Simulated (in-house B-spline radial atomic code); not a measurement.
# Db⁴⁺: excited configurations

How much energy does it take to promote electrons of Db⁴⁺ to other shells? Each configuration is solved by itself and compared with the reference.

Method: scalar-relativistic (spin-free one-electron X2C) wB97X, spin-polarised, spherical density, exact exchange averaged over the configuration, Fermi nucleus, basis-set limit. Code: in-house B-spline radial atomic code version 1.

## Step 1: The system

```
element       : dubnium (Z = 105)
charge        : +4
electrons     : 101
configuration : [Rn] 5f14 6d1
Hamiltonian   : scalar-relativistic (X2C)
nucleus       : Fermi, rms radius 5.960 fm
```

The outer shells:

[Rn] 5f14 6d1
```
[Rn] core
5f [↑↓][↑↓][↑↓][↑↓][↑↓][↑↓][↑↓]
6d [↑ ][  ][  ][  ][  ]
```

Where spins are not typed, each open shell is filled with up spins first.

## Step 2: Reference run

Input settings:

```ini
Z = 105
electrons = 101.0
configuration = [Rn] 5f14 6d1
hamiltonian = x2c
method = wb97x
spin_polarised = True
nucleus = fermi
rms_radius = 5.959947587995139
mass_number = 268
atomic_mass = 268.125669
speed_of_light = 137.035999084
exact_exchange = averaged over the configuration
```

On the command line:

```bash
> python run_scf.py task.json out
```

The settings of every run stand in task.json; they run in order.

Main fields of the result record, rounded:

```text
{
  "status": "converged",
  "scf [iteration, energy, orbital gradient]": [
    [1, -39512.731859, 2.47],
    [2, -39518.5771624, 0.284],
    [3, -39520.3247816, 0.114],
    [4, -39520.4024212, 0.041],
    [5, -39520.4105638, 0.0114],
    [6, -39520.4117128, 0.00144],
    [7, -39520.4117325, 0.000891],
    [8, -39520.4117544, 5.22e-05],
    [9, -39520.4117544, 2.83e-06],
    [10, -39520.4117544, 4.91e-07]
  ],
  "energy [hartree]": {"total": -39520.4117545, "kinetic": 52933.9988512, "nuclear": -106155.492096, "coulomb": 14331.3095819, "exact_exchange": -111.192621923, "xc": -519.035470091},
  "orbitals [hartree, bohr; first row names the columns]": [
    ["name", "occ", "eps", "<r>", "<r^2>", "<1/r>", "r_max"],
    ["1s up", 1.0, -5914.855, 0.010028, 0.00015014, 193.84, 0.005072],
    ["1s down", 1.0, -5914.8551, 0.010028, 0.00015014, 193.84, 0.005072],
    ["2s up", 1.0, -1168.9431, 0.045151, 0.0024961, 47.628, 0.038527],
    ["2s down", 1.0, -1168.9419, 0.045151, 0.0024961, 47.628, 0.038527],
    ["2p up", 3.0, -928.9606, 0.044108, 0.0024114, 29.846, 0.033635],
    ["2p down", 3.0, -928.95949, 0.044107, 0.0024114, 29.846, 0.033635],
    ["3s up", 1.0, -309.06022, 0.11938, 0.016498, 16.268, 0.11131],
    ["3s down", 1.0, -309.05997, 0.11938, 0.016498, 16.268, 0.11131],
    ["3p up", 3.0, -244.00391, 0.12619, 0.01862, 11.663, 0.11665],
    ["3p down", 3.0, -244.00364, 0.12619, 0.01862, 11.663, 0.11665],
    ["3d up", 5.0, -193.81428, 0.11719, 0.016051, 10.221, 0.096705],
    ["3d down", 5.0, -193.81352, 0.11719, 0.016051, 10.221, 0.096705],
    ["4s up", 1.0, -86.207955, 0.25698, 0.074765, 6.7571, 0.24699],
    ["4s down", 1.0, -86.207048, 0.25698, 0.074766, 6.757, 0.24699],
    ["4p up", 3.0, -64.916424, 0.28127, 0.090035, 5.2033, 0.26894],
    ["4p down", 3.0, -64.915574, 0.28127, 0.090034, 5.2033, 0.26894],
    ["4d up", 5.0, -46.01081, 0.29261, 0.098493, 4.5563, 0.27324],
    ["4d down", 5.0, -46.009648, 0.29261, 0.098493, 4.5563, 0.27324],
    ["5s up", 1.0, -21.975975, 0.51691, 0.29903, 3.0176, 0.49787],
    ["5s down", 1.0, -21.973622, 0.51693, 0.29906, 3.0175, 0.49788],
    ["5p up", 3.0, -14.986478, 0.58663, 0.38656, 2.3939, 0.5581],
    ["5p down", 3.0, -14.984668, 0.58667, 0.3866, 2.3937, 0.55812],
    ["4f up", 7.0, -28.296278, 0.28074, 0.091181, 4.1845, 0.23179],
    ["4f down", 7.0, -28.295466, 0.28074, 0.091179, 4.1845, 0.23179],
    ["5d up", 5.0, -8.3824709, 0.67651, 0.5196, 1.9843, 0.62256],
    ["5d down", 5.0, -8.3809592, 0.67645, 0.51945, 1.9842, 0.62262],
    ["6s up", 1.0, -4.7395025, 1.1141, 1.3855, 1.2515, 1.0267],
    ["6s down", 1.0, -4.7275505, 1.1119, 1.3802, 1.2548, 1.0255],
    ["6p up", 3.0, -2.9937856, 1.3756, 2.1182, 0.94947, 1.2362],
    ["6p down", 3.0, -2.9689184, 1.3719, 2.1068, 0.95285, 1.233],
    ["5f up", 7.0, -2.507535, 0.89198, 0.94414, 1.4708, 0.72306],
    ["5f down", 7.0, -2.5024341, 0.88932, 0.93754, 1.4741, 0.72284],
    ["6d up", 1.0, -1.5393425, 1.9368, 4.2377, 0.6509, 1.6791]
  ],
  "sum_r [bohr^k]": {"-1": 1085.326, "1": 47.79359, "2": 44.23908}
}
```

It took 4.8 s on 1 thread, shared host.

## Step 3: Configuration [Xe] 4f13 5d10 5f14 6s2 6p6 6d1 7s1

Changes to the settings of step 2:

```diff
@@ -2,3 +2,3 @@
 electrons = 101.0
-configuration = [Rn] 5f14 6d1
+configuration = [Xe] 4f13 5d10 5f14 6s2 6p6 6d1 7s1
 hamiltonian = x2c
```

Results of the run:

```text
{
  "status": "converged",
  "iterations": 11,
  "energy [hartree]": {"total": -39493.2892879, "kinetic": 52912.9996503, "nuclear": -106005.856143, "coulomb": 14227.1110292, "exact_exchange": -110.381430886, "xc": -517.162393156},
  "orbitals [hartree, bohr; first row names the columns]": [
    ["name", "occ", "eps", "<r>"],
    ["1s up", 1.0, -5916.3196, 0.010028],
    ["1s down", 1.0, -5916.3179, 0.010028],
    ["2s up", 1.0, -1170.4994, 0.045152],
    ["2s down", 1.0, -1170.4945, 0.045152],
    ["2p up", 3.0, -930.51445, 0.04411],
    ["2p down", 3.0, -930.50993, 0.04411],
    ["3s up", 1.0, -310.73501, 0.11938],
    ["3s down", 1.0, -310.67579, 0.11937],
    ["3p up", 3.0, -245.67573, 0.12618],
    ["3p down", 3.0, -245.60739, 0.12616],
    ["3d up", 5.0, -195.48348, 0.11718],
    ["3d down", 5.0, -195.42156, 0.11716],
    ["4s up", 1.0, -87.606222, 0.25642],
    ["4s down", 1.0, -87.512367, 0.25645],
    ["4p up", 3.0, -66.229651, 0.28038],
    ["4p down", 3.0, -66.141826, 0.28044],
    ["4d up", 5.0, -47.288374, 0.29123],
    ["4d down", 5.0, -47.194883, 0.29134],
    ["5s up", 1.0, -22.684764, 0.51328],
    ["5s down", 1.0, -22.654731, 0.51357],
    ["5p up", 3.0, -15.597059, 0.58148],
    ["5p down", 3.0, -15.575282, 0.58178],
    ["4f up", 7.0, -29.646251, 0.27853],
    ["4f down", 6.0, -29.555917, 0.27898],
    ["5d up", 5.0, -8.9072537, 0.66731],
    ["5d down", 5.0, -8.8895168, 0.66768],
    ["5f up", 7.0, -2.9132535, 0.8545],
    ["5f down", 7.0, -2.8955208, 0.85346],
    ["6s up", 1.0, -5.0372908, 1.0939],
    ["6s down", 1.0, -5.0146025, 1.0935],
    ["6p up", 3.0, -3.2228074, 1.3449],
    ["6p down", 3.0, -3.1881376, 1.3371],
    ["6d up", 1.0, -1.687388, 1.8649],
    ["7s up", 1.0, -1.5982016, 2.432]
  ],
  "sum_r [bohr^k]": {"-1": 1083.913, "1": 48.9517, "2": 48.32017},
  "energy_minus_base [hartree]": 27.1224665
}
```

Run time: 5.8 s. Hardware: 1 thread, shared host.

energy_minus_base is the energy less that of the reference run.

## Step 4: [Xe] 4f14 5d9 5f14 6s2 6p6 6d1 7f1

Changes to the settings of step 3:

```diff
@@ -2,3 +2,3 @@
 electrons = 101.0
-configuration = [Xe] 4f13 5d10 5f14 6s2 6p6 6d1 7s1
+configuration = [Xe] 4f14 5d9 5f14 6s2 6p6 6d1 7f1
 hamiltonian = x2c
```

Results of the run:

```text
{
  "status": "converged",
  "iterations": 10,
  "energy [hartree]": {"total": -39512.3788487, "kinetic": 52926.604992, "nuclear": -106072.916057, "coulomb": 14262.6509049, "exact_exchange": -110.558543301, "xc": -518.160145536},
  "orbitals [hartree, bohr; first row names the columns]": [
    ["name", "occ", "eps", "<r>"],
    ["1s up", 1.0, -5915.6515, 0.010028],
    ["1s down", 1.0, -5915.6513, 0.010028],
    ["2s up", 1.0, -1169.7471, 0.04515],
    ["2s down", 1.0, -1169.7328, 0.04515],
    ["2p up", 3.0, -929.76493, 0.044107],
    ["2p down", 3.0, -929.75119, 0.044107],
    ["3s up", 1.0, -309.81388, 0.11938],
    ["3s down", 1.0, -309.80689, 0.11938],
    ["3p up", 3.0, -244.75634, 0.12618],
    ["3p down", 3.0, -244.74872, 0.12618],
    ["3d up", 5.0, -194.57348, 0.11718],
    ["3d down", 5.0, -194.56068, 0.11718],
    ["4s up", 1.0, -86.945457, 0.25695],
    ["4s down", 1.0, -86.930725, 0.25696],
    ["4p up", 3.0, -65.650749, 0.28124],
    ["4p down", 3.0, -65.637125, 0.28123],
    ["4d up", 5.0, -46.745007, 0.29256],
    ["4d down", 5.0, -46.727452, 0.29259],
    ["5s up", 1.0, -22.682532, 0.51629],
    ["5s down", 1.0, -22.628143, 0.51615],
    ["5p up", 3.0, -15.673737, 0.58519],
    ["5p down", 3.0, -15.610361, 0.58524],
    ["4f up", 7.0, -29.028415, 0.28066],
    ["4f down", 7.0, -29.013648, 0.28061],
    ["5d up", 5.0, -9.0396013, 0.67253],
    ["5d down", 4.0, -8.9934146, 0.67296],
    ["5f up", 7.0, -3.0928249, 0.864],
    ["5f down", 7.0, -3.0497725, 0.86568],
    ["6s up", 1.0, -5.2405619, 1.0967],
    ["6s down", 1.0, -5.2126325, 1.0964],
    ["6p up", 3.0, -3.4219738, 1.3382],
    ["6p down", 3.0, -3.3880755, 1.3362],
    ["6d up", 1.0, -1.8606947, 1.817],
    ["7f up", 1.0, -0.51576246, 6.0907]
  ],
  "sum_r [bohr^k]": {"-1": 1084.543, "1": 52.42867, "2": 83.7348},
  "energy_minus_base [hartree]": 8.03290579
}
```

Wall time 5.6 s (1 thread, shared host).

## Step 5: Configuration [Xe] 4f14 5d10 5f14 6s2 6p5 6d2

Changes to the settings of step 4:

```diff
@@ -2,3 +2,3 @@
 electrons = 101.0
-configuration = [Xe] 4f14 5d9 5f14 6s2 6p6 6d1 7f1
+configuration = [Xe] 4f14 5d10 5f14 6s2 6p5 6d2
 hamiltonian = x2c
```

Results of the run:

```text
{
  "status": "converged",
  "iterations": 10,
  "energy [hartree]": {"total": -39519.01788, "kinetic": 52931.8797698, "nuclear": -106140.955733, "coulomb": 14319.8539247, "exact_exchange": -110.903565926, "xc": -518.892275708},
  "orbitals [hartree, bohr; first row names the columns]": [
    ["name", "occ", "eps", "<r>"],
    ["1s up", 1.0, -5914.992, 0.010028],
    ["1s down", 1.0, -5914.9893, 0.010028],
    ["2s up", 1.0, -1169.0645, 0.04515],
    ["2s down", 1.0, -1169.0605, 0.04515],
    ["2p up", 3.0, -929.08275, 0.044107],
    ["2p down", 3.0, -929.07784, 0.044107],
    ["3s up", 1.0, -309.1747, 0.11938],
    ["3s down", 1.0, -309.17255, 0.11938],
    ["3p up", 3.0, -244.11851, 0.12619],
    ["3p down", 3.0, -244.11601, 0.12619],
    ["3d up", 5.0, -193.92857, 0.11719],
    ["3d down", 5.0, -193.92558, 0.11719],
    ["4s up", 1.0, -86.323412, 0.25698],
    ["4s down", 1.0, -86.318635, 0.25698],
    ["4p up", 3.0, -65.031973, 0.28127],
    ["4p down", 3.0, -65.027131, 0.28127],
    ["4d up", 5.0, -46.126428, 0.29262],
    ["4d down", 5.0, -46.12147, 0.29261],
    ["5s up", 1.0, -22.093043, 0.51689],
    ["5s down", 1.0, -22.082047, 0.51699],
    ["5p up", 3.0, -15.103245, 0.58661],
    ["5p down", 3.0, -15.094393, 0.58679],
    ["4f up", 7.0, -28.411083, 0.28075],
    ["4f down", 7.0, -28.407336, 0.28074],
    ["5d up", 5.0, -8.4993312, 0.67651],
    ["5d down", 5.0, -8.4903042, 0.67575],
    ["5f up", 7.0, -2.6230529, 0.88986],
    ["5f down", 7.0, -2.5975723, 0.88184],
    ["6s up", 1.0, -4.856977, 1.112],
    ["6s down", 1.0, -4.778382, 1.1054],
    ["6p up", 3.0, -3.1052411, 1.3673],
    ["6p down", 2.0, -3.0152908, 1.3641],
    ["6d up", 2.0, -1.612318, 1.8975]
  ],
  "sum_r [bohr^k]": {"-1": 1085.189, "1": 48.16074, "2": 45.69115},
  "energy_minus_base [hartree]": 1.39387445
}
```

It took 4.7 s on 1 thread, shared host.

## Step 6: Run with [Xe] 4f14 5d10 5f14 6s2 6p5 6d1 6f1

Changes to the settings of step 5:

```diff
@@ -2,3 +2,3 @@
 electrons = 101.0
-configuration = [Xe] 4f14 5d10 5f14 6s2 6p5 6d2
+configuration = [Xe] 4f14 5d10 5f14 6s2 6p5 6d1 6f1
 hamiltonian = x2c
```

Results of the run:

```text
{
  "status": "converged",
  "iterations": 10,
  "energy [hartree]": {"total": -39518.1445659, "kinetic": 52931.1156787, "nuclear": -106120.538991, "coulomb": 14300.745564, "exact_exchange": -110.787921979, "xc": -518.678895934},
  "orbitals [hartree, bohr; first row names the columns]": [
    ["name", "occ", "eps", "<r>"],
    ["1s up", 1.0, -5915.1877, 0.010028],
    ["1s down", 1.0, -5915.1849, 0.010028],
    ["2s up", 1.0, -1169.2602, 0.04515],
    ["2s down", 1.0, -1169.2573, 0.04515],
    ["2p up", 3.0, -929.27856, 0.044107],
    ["2p down", 3.0, -929.27472, 0.044107],
    ["3s up", 1.0, -309.36604, 0.11938],
    ["3s down", 1.0, -309.36375, 0.11938],
    ["3p up", 3.0, -244.30974, 0.12619],
    ["3p down", 3.0, -244.30707, 0.12619],
    ["3d up", 5.0, -194.11999, 0.11719],
    ["3d down", 5.0, -194.11738, 0.11719],
    ["4s up", 1.0, -86.513358, 0.25698],
    ["4s down", 1.0, -86.509228, 0.25698],
    ["4p up", 3.0, -65.221889, 0.28127],
    ["4p down", 3.0, -65.217658, 0.28127],
    ["4d up", 5.0, -46.31611, 0.29261],
    ["4d down", 5.0, -46.31204, 0.29261],
    ["5s up", 1.0, -22.281428, 0.51691],
    ["5s down", 1.0, -22.2717, 0.51698],
    ["5p up", 3.0, -15.292216, 0.58667],
    ["5p down", 3.0, -15.283978, 0.58681],
    ["4f up", 7.0, -28.600779, 0.28075],
    ["4f down", 7.0, -28.597396, 0.28073],
    ["5d up", 5.0, -8.6891492, 0.67651],
    ["5d down", 5.0, -8.6803494, 0.67582],
    ["5f up", 7.0, -2.8085214, 0.88486],
    ["5f down", 7.0, -2.7870941, 0.87946],
    ["6s up", 1.0, -5.0361531, 1.1076],
    ["6s down", 1.0, -4.9692649, 1.1033],
    ["6p up", 3.0, -3.2604812, 1.3544],
    ["6p down", 2.0, -3.195031, 1.3521],
    ["6d up", 1.0, -1.7420626, 1.8665],
    ["6f up", 1.0, -0.79252782, 3.4624]
  ],
  "sum_r [bohr^k]": {"-1": 1084.995, "1": 49.57424, "2": 54.58412},
  "energy_minus_base [hartree]": 2.2671886
}
```

Run time: 5 s. Hardware: 1 thread, shared host.

## Step 7: [Xe] 4f13 5d10 5f14 6s2 6p6 6d1 7p1

Changes to the settings of step 6:

```diff
@@ -2,3 +2,3 @@
 electrons = 101.0
-configuration = [Xe] 4f14 5d10 5f14 6s2 6p5 6d1 6f1
+configuration = [Xe] 4f13 5d10 5f14 6s2 6p6 6d1 7p1
 hamiltonian = x2c
```

Results of the run:

```text
{
  "status": "converged",
  "iterations": 10,
  "energy [hartree]": {"total": -39492.8790815, "kinetic": 52911.8694088, "nuclear": -105997.816612, "coulomb": 14220.4056003, "exact_exchange": -110.236975852, "xc": -517.100502535},
  "orbitals [hartree, bohr; first row names the columns]": [
    ["name", "occ", "eps", "<r>"],
    ["1s up", 1.0, -5916.3872, 0.010028],
    ["1s down", 1.0, -5916.3867, 0.010028],
    ["2s up", 1.0, -1170.5651, 0.045152],
    ["2s down", 1.0, -1170.5609, 0.045152],
    ["2p up", 3.0, -930.58044, 0.04411],
    ["2p down", 3.0, -930.57588, 0.04411],
    ["3s up", 1.0, -310.80056, 0.11938],
    ["3s down", 1.0, -310.74182, 0.11937],
    ["3p up", 3.0, -245.7416, 0.12618],
    ["3p down", 3.0, -245.67334, 0.12616],
    ["3d up", 5.0, -195.54931, 0.11718],
    ["3d down", 5.0, -195.48749, 0.11716],
    ["4s up", 1.0, -87.671774, 0.25642],
    ["4s down", 1.0, -87.578471, 0.25645],
    ["4p up", 3.0, -66.29557, 0.28038],
    ["4p down", 3.0, -66.207915, 0.28044],
    ["4d up", 5.0, -47.354213, 0.29123],
    ["4d down", 5.0, -47.260961, 0.29134],
    ["5s up", 1.0, -22.749828, 0.51329],
    ["5s down", 1.0, -22.720622, 0.51357],
    ["5p up", 3.0, -15.662439, 0.58144],
    ["5p down", 3.0, -15.641142, 0.58178],
    ["4f up", 7.0, -29.71209, 0.27853],
    ["4f down", 6.0, -29.621978, 0.27898],
    ["5d up", 5.0, -8.9721736, 0.6673],
    ["5d down", 5.0, -8.9552525, 0.66765],
    ["5f up", 7.0, -2.9777385, 0.85385],
    ["5f down", 7.0, -2.9605828, 0.85291],
    ["6s up", 1.0, -5.1004299, 1.0941],
    ["6s down", 1.0, -5.0789174, 1.0931],
    ["6p up", 3.0, -3.2818823, 1.3378],
    ["6p down", 3.0, -3.2502368, 1.3342],
    ["6d up", 1.0, -1.7350804, 1.8547],
    ["7p up", 1.0, -1.2064808, 3.025]
  ],
  "sum_r [bohr^k]": {"-1": 1083.832, "1": 49.4958, "2": 51.73278},
  "energy_minus_base [hartree]": 27.5326729
}
```

Wall time 5.4 s (1 thread, shared host).

## Step 8: [Xe] 4f14 5d9 5f14 6s2 6p6 6d1 6f1

Changes to the settings of step 7:

```diff
@@ -2,3 +2,3 @@
 electrons = 101.0
-configuration = [Xe] 4f13 5d10 5f14 6s2 6p6 6d1 7p1
+configuration = [Xe] 4f14 5d9 5f14 6s2 6p6 6d1 6f1
 hamiltonian = x2c
```

Results of the run:

```text
{
  "status": "converged",
  "iterations": 10,
  "energy [hartree]": {"total": -39512.662084, "kinetic": 52926.8665966, "nuclear": -106084.852667, "coulomb": 14274.0642061, "exact_exchange": -110.561638968, "xc": -518.178580985},
  "orbitals [hartree, bohr; first row names the columns]": [
    ["name", "occ", "eps", "<r>"],
    ["1s up", 1.0, -5915.5377, 0.010028],
    ["1s down", 1.0, -5915.5376, 0.010028],
    ["2s up", 1.0, -1169.6331, 0.04515],
    ["2s down", 1.0, -1169.6188, 0.04515],
    ["2p up", 3.0, -929.6509, 0.044107],
    ["2p down", 3.0, -929.6372, 0.044107],
    ["3s up", 1.0, -309.69947, 0.11938],
    ["3s down", 1.0, -309.69235, 0.11938],
    ["3p up", 3.0, -244.64193, 0.12618],
    ["3p down", 3.0, -244.63417, 0.12618],
    ["3d up", 5.0, -194.45907, 0.11718],
    ["3d down", 5.0, -194.44617, 0.11718],
    ["4s up", 1.0, -86.83112, 0.25695],
    ["4s down", 1.0, -86.816347, 0.25696],
    ["4p up", 3.0, -65.536442, 0.28124],
    ["4p down", 3.0, -65.522783, 0.28123],
    ["4d up", 5.0, -46.630716, 0.29256],
    ["4d down", 5.0, -46.61312, 0.29259],
    ["5s up", 1.0, -22.568599, 0.51629],
    ["5s down", 1.0, -22.513938, 0.51615],
    ["5p up", 3.0, -15.559988, 0.5852],
    ["5p down", 3.0, -15.49628, 0.58525],
    ["4f up", 7.0, -28.914117, 0.28067],
    ["4f down", 7.0, -28.899231, 0.28061],
    ["5d up", 5.0, -8.9260735, 0.67254],
    ["5d down", 4.0, -8.8795411, 0.67298],
    ["5f up", 7.0, -2.9795302, 0.86416],
    ["5f down", 7.0, -2.936335, 0.86587],
    ["6s up", 1.0, -5.1271205, 1.0967],
    ["6s down", 1.0, -5.0996971, 1.0965],
    ["6p up", 3.0, -3.3088986, 1.3397],
    ["6p down", 3.0, -3.2757129, 1.3367],
    ["6d up", 1.0, -1.7579707, 1.8467],
    ["6f up", 1.0, -0.79648711, 3.4306]
  ],
  "sum_r [bohr^k]": {"-1": 1084.656, "1": 49.80707, "2": 54.86918},
  "energy_minus_base [hartree]": 7.74967041
}
```

It took 5 s on 1 thread, shared host.

## Step 9: All configurations in order

| net move | configuration | 2|M_S|+1 | energy above the reference (eV) | largest <r> (bohr) |
| --- | --- | --- | --- | --- |
| 6p → 6d | [Xe] 4f14 5d10 5f14 6s2 6p5 6d2 | 4 | 37.929 | 1.90 |
| 6p → 6f | [Xe] 4f14 5d10 5f14 6s2 6p5 6d1 6f1 | 4 | 61.693 | 3.46 |
| 5d → 6f | [Xe] 4f14 5d9 5f14 6s2 6p6 6d1 6f1 | 4 | 210.88 | 3.43 |
| 5d → 7f | [Xe] 4f14 5d9 5f14 6s2 6p6 6d1 7f1 | 4 | 218.59 | 6.09 |
| 4f → 7s | [Xe] 4f13 5d10 5f14 6s2 6p6 6d1 7s1 | 4 | 738.04 | 2.43 |
| 4f → 7p | [Xe] 4f13 5d10 5f14 6s2 6p6 6d1 7p1 | 4 | 749.20 | 3.03 |

What this shows: The energies run from 37.929 eV (6p → 6d) to 749.20 eV (4f → 7p). 4 of them lie more than 60 % above minus the reference's highest level (41.888 eV), in the range where a state can decay by emitting an electron. The reference has 2|M_S|+1 = 2; 6 of the configurations differ from it in spin. These are spherical averages at the typed spins, not spectroscopic levels.
